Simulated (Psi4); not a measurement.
# AlH2SOF (SMILES [OH][Al]([F])[SH]), step by step, part 2 of 2

Psi4 1.11. Earlier steps stand in the parts before.

## (4) The doublet cation: a geometry optimisation at UB97-3c/def2-mTZVP (density fitting) (run 3)

The input, alfh2os.xyz:

```xyz
6
AlFH2OS
O      1.412245    -0.424170    -1.004696
Al     0.241307    -0.238902     0.202813
F      0.445024    -1.070773     1.616373
S     -1.505823     1.041250    -0.032404
H      1.364733     0.022930    -1.850684
H     -1.990738     0.758282     1.195547
```

The input, job.py:

```python
import psi4

psi4.set_memory('1600 MB')
psi4.set_num_threads(1)
psi4.set_output_file('run.log', False)

with open('alfh2os.xyz') as f:
    atoms = ''.join(f.readlines()[2:])
m = psi4.geometry('1 2\n' + atoms + 'symmetry c1')

psi4.set_options({
    'reference': 'uks',
})

E = psi4.optimize("b97-3c")
print(f'b97-3c energy: {E:.10f} Eh')
m.save_xyz_file('final.xyz', False)
```

Run with:

```sh
$ python job.py
```

run.log:

```text
-----------------------------------------

    			 OPTKING 3.0: for geometry optimizations

    			        with contributions from

    			-----------------------------------------

		 -- Optimization Parameters --
	GEOM_MAXITER                   =              50
	ALG_GEOM_MAXITER               =              50
	PRINT                          =               1
	OPT_TYPE                       =             MIN
	STEP_TYPE                      =             RFO
	PROGRAM                        =            PSI4
	STEEPEST_DESCENT_TYPE          =         OVERLAP
	CONJUGATE_GRADIENT_TYPE        =        FLETCHER
	OPT_COORDINATES                =        INTERNAL
	RFO_FOLLOW_ROOT                =           False
	RFO_ROOT                       =               0
	ACCEPT_SYMMETRY_BREAKING       =           False
	DYNAMIC_LVL                    =               0
	DYNAMIC_LVL_MAX                =               0
	IRC_STEP_SIZE                  =             0.2
	IRC_DIRECTION                  =         FORWARD
	IRC_POINTS                     =              20
	IRC_MODE                       =          NORMAL
	IRC_CONVERGENCE                =            -0.7
	INTRAFRAG_STEP_LIMIT           =             0.5
	INTRAFRAG_STEP_LIMIT_MIN       =           0.001
	INTRAFRAG_STEP_LIMIT_MAX       =             1.0
	INTERFRAG_STEP_LIMIT           =             0.5
	INTERFRAG_STEP_LIMIT_MIN       =           0.001
	INTERFRAG_STEP_LIMIT_MAX       =             1.0
	ENSURE_BT_CONVERGENCE          =           False
	SIMPLE_STEP_SCALING            =           False
	CONSECUTIVE_BACKSTEPS          =               0
	RFO_NORMALIZATION_MAX          =             100
	RSRFO_ALPHA_MAX                =     100000000.0
	PRINT_TRAJECTORY_XYZ_FILE      =           False
	WRITE_TRAJECTORY               =           False
	FROZEN_DISTANCE                =
	FROZEN_BEND                    =
gradient() will perform analytic gradient computation.

   => Loading Basis Set <=

    Name: DEF2-MTZVP
    Role: ORBITAL
    Keyword: BASIS

   => B973C: Empirical Dispersion <=

        s6 =       1.000000
        s8 =       1.500000
        a1 =       0.370000
        a2 =       4.100000
        s9 =       1.000000

         ---------------------------------------------------------
                                   SCF
                              UKS Reference
                        1 Threads,   1525 MiB Core
         ---------------------------------------------------------

  ==> Geometry <==

    Molecular point group: c1
    Full point group: C1

    Geometry (in Angstrom), charge = 1, multiplicity = 2:

       Center              X                  Y                   Z               Mass
    ------------   -----------------  -----------------  -----------------  -----------------
         O            1.529174601555    -0.429429972486    -1.196587463923    15.994914619570
         AL           0.358236601555    -0.244161972486     0.010921536077    26.981538530000
         F            0.561953601555    -1.076032972486     1.424481536077    18.998403162730
         S           -1.388893398445     1.035990027514    -0.224295463923    31.972071174400
         H            1.481662601555     0.017670027514    -2.042575463923     1.007825032230
         H           -1.873808398445     0.753022027514     1.003655536077     1.007825032230

  Running in c1 symmetry.

  Rotational constants: A =      0.21366  B =      0.10210  C =      0.06908 [cm^-1]
  Rotational constants: A =   6405.21801  B =   3060.76456  C =   2071.08607 [MHz]
  Nuclear repulsion =  199.204201887666699

  Charge       = 1
  Multiplicity = 2
  Electrons    = 47
  Nalpha       = 24
  Nbeta        = 23

  ==> Algorithm <==

  SCF Algorithm Type is DF.
  DIIS enabled.
  MOM disabled.
  Fractional occupation disabled.
  Guess Type is SAD.
  Energy threshold   = 1.00e-08
  Density threshold  = 1.00e-08
  Integral threshold = 1.00e-12

  ==> Primary Basis <==

  Basis Set: DEF2-MTZVP
    Blend: DEF2-MTZVP
    Number of shells: 45
    Number of basis functions: 93
    Number of Cartesian functions: 98
    Spherical Harmonics?: true
    Max angular momentum: 2

  ==> DFT Potential <==

   => LibXC <=

    Version 7.1.2

   => Composite Functional: B973C <=

    Deriv               =              1
    GGA                 =           TRUE
    Meta                =          FALSE

    Exchange Hybrid     =          FALSE
    MP2 Hybrid          =          FALSE

   => Exchange-Correlation Functionals <=

   => LibXC Density Thresholds  <==

    XC_GGA_XC_B97_3C:  1.00E-14

   => Molecular Quadrature <=

    Radial Scheme          =       TREUTLER
    Pruning Scheme         =           NONE
    Nuclear Scheme         =       TREUTLER

    Blocking Scheme        =         OCTREE
    BS radius alpha        =              1
    Pruning alpha          =              1
    Radial Points          =             75
    Spherical Points       =            302
    Total Points           =         130601
    Total Blocks           =           1036
    Max Points             =            256
    Max Functions          =             88
    Weights Tolerance      =       1.00E-15

   => Loading Basis Set <=

    Name: (DEF2-MTZVP AUX)
    Role: JKFIT
    Keyword: DF_BASIS_SCF
 [-0.03142242  0.03350165 -0.02552875]
 [ 0.00782798 -0.01116399  0.01207843]
 [ 0.02001988 -0.01690056  0.00723317]
[... 29 lines of this table left out ...]
	   0.000000   0.000000   0.000000   0.000000   0.000000   0.000000   0.025821

[... 45 lines left out ...]
	  Convergence Criteria     1.00e-06 *    3.00e-04 *             o    1.20e-03 *             o~
[... 60 lines left out ...]
	  Convergence Criteria     1.00e-06 *    3.00e-04 *             o    1.20e-03 *             o
[... 60 lines left out ...]
	  Convergence Criteria     1.00e-06 *    3.00e-04 *             o    1.20e-03 *             o
[... 60 lines left out ...]
	  Convergence Criteria     1.00e-06 *    3.00e-04 *             o    1.20e-03 *             o
[... 60 lines left out ...]
	  Convergence Criteria     1.00e-06 *    3.00e-04 *             o    1.20e-03 *             o
[... 60 lines left out ...]
	  Convergence Criteria     1.00e-06 *    3.00e-04 *             o    1.20e-03 *             o
[... 94 lines left out ...]
	Measures of convergence in internal coordinates in au.
[... 61 lines left out ...]
	                                 ==> Convergence Check <==
[... 60 lines left out ...]
	                                 ==> Convergence Check <==
[... 60 lines left out ...]
	                                 ==> Convergence Check <==
[... 33 lines left out ...]
	Measures of convergence in internal coordinates in au. (Any backward steps not shown.)
[... 31 lines left out ...]
	  Convergence Criteria     1.00e-06 *    3.00e-04 *             o    1.20e-03 *             o
[... 150 lines left out ...]
   @DF-UKS iter   2:  -816.51898124743377    2.86611e-03   7.17031e-04 ADIIS/DIIS
[... 4 lines left out ...]
   @DF-UKS iter   7:  -816.52188805971628   -1.00099e-08   7.68639e-07 DIIS
[... 4 lines left out ...]
  Energy and wave function converged.
[... 12 lines left out ...]
   @S   Observed:                5.000000000E-01
[... 50 lines left out ...]
    Two-Electron Energy =                 562.4423543649243129
[... 27 lines left out ...]
 Dipole X            :          0.3322334           -1.3302433           -0.9980100
[... 128 lines left out ...]
	Measures of convergence in internal coordinates in au.
[... 112 lines left out ...]
   @DF-UKS iter   0:  -816.52198389157650   -8.16522e+02   8.99354e-05
[... 4 lines left out ...]
   @DF-UKS iter   5:  -816.52190170552524   -3.36156e-08   9.07900e-07 DIIS
[... 4 lines left out ...]
  Energy and wave function converged.
[... 12 lines left out ...]
   @S   Observed:                5.000000000E-01
[... 14 lines left out ...]
    Two-Electron Energy =                 562.5222904112060860
[... 27 lines left out ...]
 Dipole X            :          0.3321782           -1.3157862           -0.9836080
[... 97 lines left out ...]
	Measures of convergence in internal coordinates in au.
[... 101 lines left out ...]
   @DF-UKS iter   0:  -816.52226779977423   -8.16522e+02   4.39924e-05
[... 4 lines left out ...]
   @DF-UKS iter   5:  -816.52190592547879   -1.15649e-08   3.76807e-07 DIIS
[... 4 lines left out ...]
  Energy and wave function converged.
[... 12 lines left out ...]
   @S   Observed:                5.000000000E-01
[... 14 lines left out ...]
    Two-Electron Energy =                 562.5820000729157755
[... 27 lines left out ...]
 Dipole X            :          0.3293645           -1.3061799           -0.9768154
[... 97 lines left out ...]
	Measures of convergence in internal coordinates in au.
[... 101 lines left out ...]
   @DF-UKS iter   0:  -816.52224003400408   -8.16522e+02   2.77620e-05
[... 4 lines left out ...]
   @DF-UKS iter   5:  -816.52190775622898   -3.17016e-09   2.86985e-07 DIIS
[... 12 lines left out ...]
   @Spin Contamination Metric:   5.672605675E-03
[... 5 lines left out ...]
    Final Occupation by Irrep:
[... 13 lines left out ...]
    DFT Exchange-Correlation Energy =     -63.7400176627551573
[... 27 lines left out ...]
 Dipole Y            :         -1.0773460            2.0987766            1.0214306
[... 101 lines left out ...]
	   Step    Total Energy     Delta E     Max Force     RMS Force      Max Disp      RMS Disp
[... 97 lines left out ...]
   @DF-UKS iter   1:  -816.52190825310095    1.98133e-04   7.97179e-06 DIIS
[... 4 lines left out ...]
   @DF-UKS iter   6:  -816.52190857454741   -4.15525e-10   1.33766e-07 DIIS
[... 12 lines left out ...]
   @Spin Contamination Metric:   5.671158062E-03
[... 41 lines left out ...]
    Final Occupation by Irrep:
[... 13 lines left out ...]
    DFT Exchange-Correlation Energy =     -63.7402420709182138
    Empirical Dispersion Energy =          -0.0211863741098967
    VV10 Nonlocal Energy =                  0.0000000000000000
    Total Energy =                       -816.5219085746712153

  UHF NO Occupations:
  HONO-2 :   22  A 1.9993323
  HONO-1 :   23  A 1.9987082
  HONO-0 :   24  A 1.0000000
  LUNO+0 :   25  A 0.0012918
  LUNO+1 :   26  A 0.0006677
  LUNO+2 :   27  A 0.0005508
  LUNO+3 :   28  A 0.0003052

Computation Completed

Properties will be evaluated at   0.000000,   0.000000,   0.000000 [a0]

Properties computed using the SCF density matrix

 Multipole Moments:

 ------------------------------------------------------------------------------------
     Multipole            Electronic (a.u.)      Nuclear  (a.u.)        Total (a.u.)
 ------------------------------------------------------------------------------------

 L = 1.  Multiply by 2.5417464519 to convert [e a0] to [Debye]
 Dipole X            :          0.3236848           -1.2965530           -0.9728682
 Dipole Y            :         -1.0747927            2.0959203            1.0211276
 Dipole Z            :          1.7410787           -2.4989914           -0.7579127
 Magnitude           :                                                    1.6011264

 ------------------------------------------------------------------------------------

	total time  =          4 seconds =       0.07 minutes

         ------------------------------------------------------------
                                   SCF GRAD
         ------------------------------------------------------------

  ==> Geometry <==

    Molecular point group: c1
    Full point group: C1

    Geometry (in Angstrom), charge = 1, multiplicity = 2:

       Center              X                  Y                   Z               Mass
    ------------   -----------------  -----------------  -----------------  -----------------
         O            1.499309009253    -0.365141825359    -1.284980095110    15.994914619570
         AL           0.480862233833    -0.330562927564     0.021020677926    26.981538530000
         F            0.461241292080    -1.035709841698     1.479876185832    18.998403162730
         S           -1.416998160498     1.050635423821    -0.218233488105    31.972071174400
         H            1.530185336075     0.041849890430    -2.154024218593     1.007825032230
         H           -1.941173800019     0.796937839299     1.011037013021     1.007825032230

  Nuclear repulsion =  195.771141591935077

   => Molecular Quadrature <=

    Radial Scheme          =       TREUTLER
    Pruning Scheme         =           NONE
    Nuclear Scheme         =       TREUTLER

    Blocking Scheme        =         OCTREE
    BS radius alpha        =              1
    Pruning alpha          =              1
    Radial Points          =             75
    Spherical Points       =            302
    Total Points           =         130622
    Total Blocks           =           1043
    Max Points             =            256
    Max Functions          =             88
    Weights Tolerance      =       1.00E-15

  -Total Gradient:
     Atom            X                  Y                   Z
    ------   -----------------  -----------------  -----------------
       1        0.000026601779     0.000002426353    -0.000052383329
       2       -0.000032323123     0.000055750507    -0.000065665858
       3       -0.000033228132     0.000060756635    -0.000073741208
       4        0.000013400595     0.000028306372    -0.000069515597
       5       -0.000049439142     0.000063227949    -0.000054202343
       6        0.000003165400     0.000027171975    -0.000065324391

	total time  =          1 seconds =       0.02 minutes

    			-----------------------------------------

    			 OPTKING 3.0: for geometry optimizations

    			        with contributions from

    			-----------------------------------------

	                            ===> Fragment 1 <==

	 Z (Atomic Numbers)          Masses                          Geom
	       8.000000            15.994915          2.83328340 -0.69001805 -2.42826046
	      13.000000            26.981539          0.90869793 -0.62467340  0.03972332
	       9.000000            18.998403          0.87161972 -1.95720795  2.79656069
	      16.000000            31.972071         -2.67773844  1.98541321 -0.41240152
	       1.000000             1.007825          2.89163121  0.07908483 -4.07051584
	       1.000000             1.007825         -3.66828684  1.50599426  1.91058306

	 - Coordinate -           - BOHR/RAD -       - ANG/DEG -
	 R(1,2)           =         3.130374           1.656523
	 R(1,5)           =         1.814367           0.960121
	 R(2,3)           =         3.062217           1.620456
[... 10 lines of this table left out ...]
	 D(4,2,1,5)       =        -0.000657          -0.037667

	        --- Internal Coordinate Step in ANG or DEG, aJ/ANG or AJ/DEG ---
	-------------------------------------------------------------------------------
	           Coordinate      Previous         Force          Change          New
	           ----------      --------        ------          ------        ------
	               R(1,2)       1.65652        0.00012       -0.00019       1.65634
	               R(1,5)       0.96012       -0.00002       -0.00004       0.96008
	               R(2,3)       1.62046        0.00016        0.00001       1.62047
[... 10 lines of this table left out ...]
	           D(4,2,1,5)      -0.03767       -0.00000       -0.00792      -0.04559
	-------------------------------------------------------------------------------

	                                 ==> Convergence Check <==

	Measures of convergence in internal coordinates in au.

	Criteria marked as inactive (o), active & met (*), and active & unmet ( ).

	----------------------------------------------------------------------------------------------
	   Step    Total Energy     Delta E     Max Force     RMS Force      Max Disp      RMS Disp
	----------------------------------------------------------------------------------------------
	  Convergence Criteria     1.00e-06 *    3.00e-04 *             o    1.20e-03 *             o
	----------------------------------------------------------------------------------------------
	    10    -816.52190857   -8.18e-07 *    8.72e-05 *    3.40e-05 o    2.26e-03      6.54e-04 o  ~
	----------------------------------------------------------------------------------------------

Next Geometry in Ang
	Fragment 1 (Ang)

	    O   1.4989642062  -0.3647812808  -1.2850074970
	   Al   0.4806052557  -0.3303985654   0.0208312348
	    F   0.4614753417  -1.0358039011   1.4795788425
	    S  -1.4177332665   1.0506249186  -0.2178905564
	    H   1.5316275431   0.0411524552  -2.1544325644
	    H  -1.9415131695   0.7972149324   1.0116166154

    Final optimized geometry and variables:
    Molecular point group: c1
    Full point group: C1

    Geometry (in Angstrom), charge = 1, multiplicity = 2:

    O            1.499309009253    -0.365141825359    -1.284980095110
    AL           0.480862233833    -0.330562927564     0.021020677926
    F            0.461241292080    -1.035709841698     1.479876185832
    S           -1.416998160498     1.050635423821    -0.218233488105
    H            1.530185336075     0.041849890430    -2.154024218593
    H           -1.941173800019     0.796937839299     1.011037013021

[set-up sections that repeat, and orbital energies of the middle runs, are left out above]
```

On the terminal:

```text
Optimizer: Optimization complete!
b97-3c energy: -816.5219085747 Eh
```

It took 57 s on 1 thread of AMD EPYC 9R45 (Zen 5), shared host; peak memory 0.58 GiB.

Step by step:

```
step  energy from the first frame kept (eV)  largest force (eV/Å)
   0                                 0.0000                2.7022
   1                                -0.1335                1.4747
   2                                -0.2052                0.7469
   3                                -0.2298                0.3983
   4                                -0.2392                0.0624
   5                                -0.2409                0.0335
   6                                -0.2412                0.0217
   7                                -0.2413                0.0179
   8                                -0.2414                0.0101
   9                                -0.2414                0.0052
```

After the run. Bond lengths: O1–Al2 1.657 Å, Al2–F3 1.620 Å, Al2–S4 2.359 Å, O1–H5 0.960 Å, S4–H6 1.360 Å. Angles: O1–Al2–F3 135.1°, O1–Al2–S4 115.3°, F3–Al2–S4 109.7°, Al2–O1–H5 136.4°, Al2–S4–H6 96.3°.

## (5) The energy at B97-3c/def2-mTZVP (density fitting) (run 4)

The input, job.in:

```
memory 1600 MB

molecule m {
  0 1
  O      1.382379    -0.359882    -1.093089
  Al     0.363933    -0.325303     0.212912
  F      0.344312    -1.030450     1.671768
  S     -1.533928     1.055895    -0.026342
  H      1.413256     0.047110    -1.962133
  H     -2.058103     0.802198     1.202928
}

set globals {
  reference rks
}

E, wfn = energy('b97-3c', return_wfn=True)
print_variables()
```

Run with:

```sh
$ psi4 -n 1 job.in job.out
```

job.out (excerpt; [...] marks lines left out):

```text
[...]
  Running in c1 symmetry.
[...]
  Nuclear repulsion =  195.771130866511754
[...]
  Multiplicity = 1
[...]
  Nalpha       = 24
  Nbeta        = 24
[...]
    Number of basis functions: 93
[...]
   @DF-RKS iter   1:  -816.43570664627691   -2.45540e-01   1.20084e-02 ADIIS/DIIS
[...]
   @DF-RKS iter  10:  -816.87251320281746   -4.26511e-08   8.49968e-07 DIIS
[...]
  @DF-RKS Final Energy:  -816.87251320281746
   => Energetics <=
    Nuclear Repulsion Energy =            195.7711308665117542
    One-Electron Energy =               -1522.6582128583806934
    Two-Electron Energy =                 574.0619416771953638
    DFT Exchange-Correlation Energy =     -64.0261865126806242
    Empirical Dispersion Energy =          -0.0211863754633872
    VV10 Nonlocal Energy =                  0.0000000000000000
    Total Energy =                       -816.8725132028174585
[...]
```

Run time: 4.8 s. Hardware: 1 thread of AMD EPYC 9R45 (Zen 5), shared host; peak memory 0.51 GiB.

## (6) Summary of results

The summary covers parts 1 to 2.

| quantity | value |
| --- | --- |
| run 1, B97-3c/def2-mTZVP: total energy at the end | -816.88534 Eh |
| run 1, B97-3c/def2-mTZVP: dipole moment | 1.32 D |
| run 1, B97-3c/def2-mTZVP: HOMO energy | -6.73 eV |
| run 1, B97-3c/def2-mTZVP: LUMO energy | -1.59 eV |
| run 1, B97-3c/def2-mTZVP: HOMO–LUMO gap | 5.14 eV |
| doublet cation, run 2: total energy | -816.51304 Eh |
| doublet cation, run 2: HOMO energy (highest over α and β) | -13.83 eV |
| doublet cation, run 2: LUMO energy (lowest over α and β) | -13.41 eV |
| doublet cation, run 2: ⟨S²⟩ | 0.756 |
| doublet cation, run 3: total energy at the end | -816.52191 Eh |
| doublet cation, run 3: HOMO energy (highest over α and β) | -13.60 eV |
| doublet cation, run 3: LUMO energy (lowest over α and β) | -12.96 eV |
| doublet cation, run 3: ⟨S²⟩ | 0.756 |
| run 4, B97-3c/def2-mTZVP: total energy | -816.87251 Eh |
| run 4, B97-3c/def2-mTZVP: dipole moment | 1.69 D |
| run 4, B97-3c/def2-mTZVP: HOMO energy | -6.03 eV |
| run 4, B97-3c/def2-mTZVP: LUMO energy | -1.99 eV |
| run 4, B97-3c/def2-mTZVP: HOMO–LUMO gap | 4.04 eV |
| adiabatic ionisation energy (to the doublet cation, no zero-point term) | 9.889 eV |

**Reading.** The adiabatic ionisation energy (to the doublet cation, no zero-point term) is 9.89 eV (228 kcal/mol). The optimisation (run 1, B97-3c/def2-mTZVP) took 12 steps and changed the energy by -0.244 eV. The optimisation (doublet cation, run 3) took 10 steps and changed the energy by -0.241 eV.
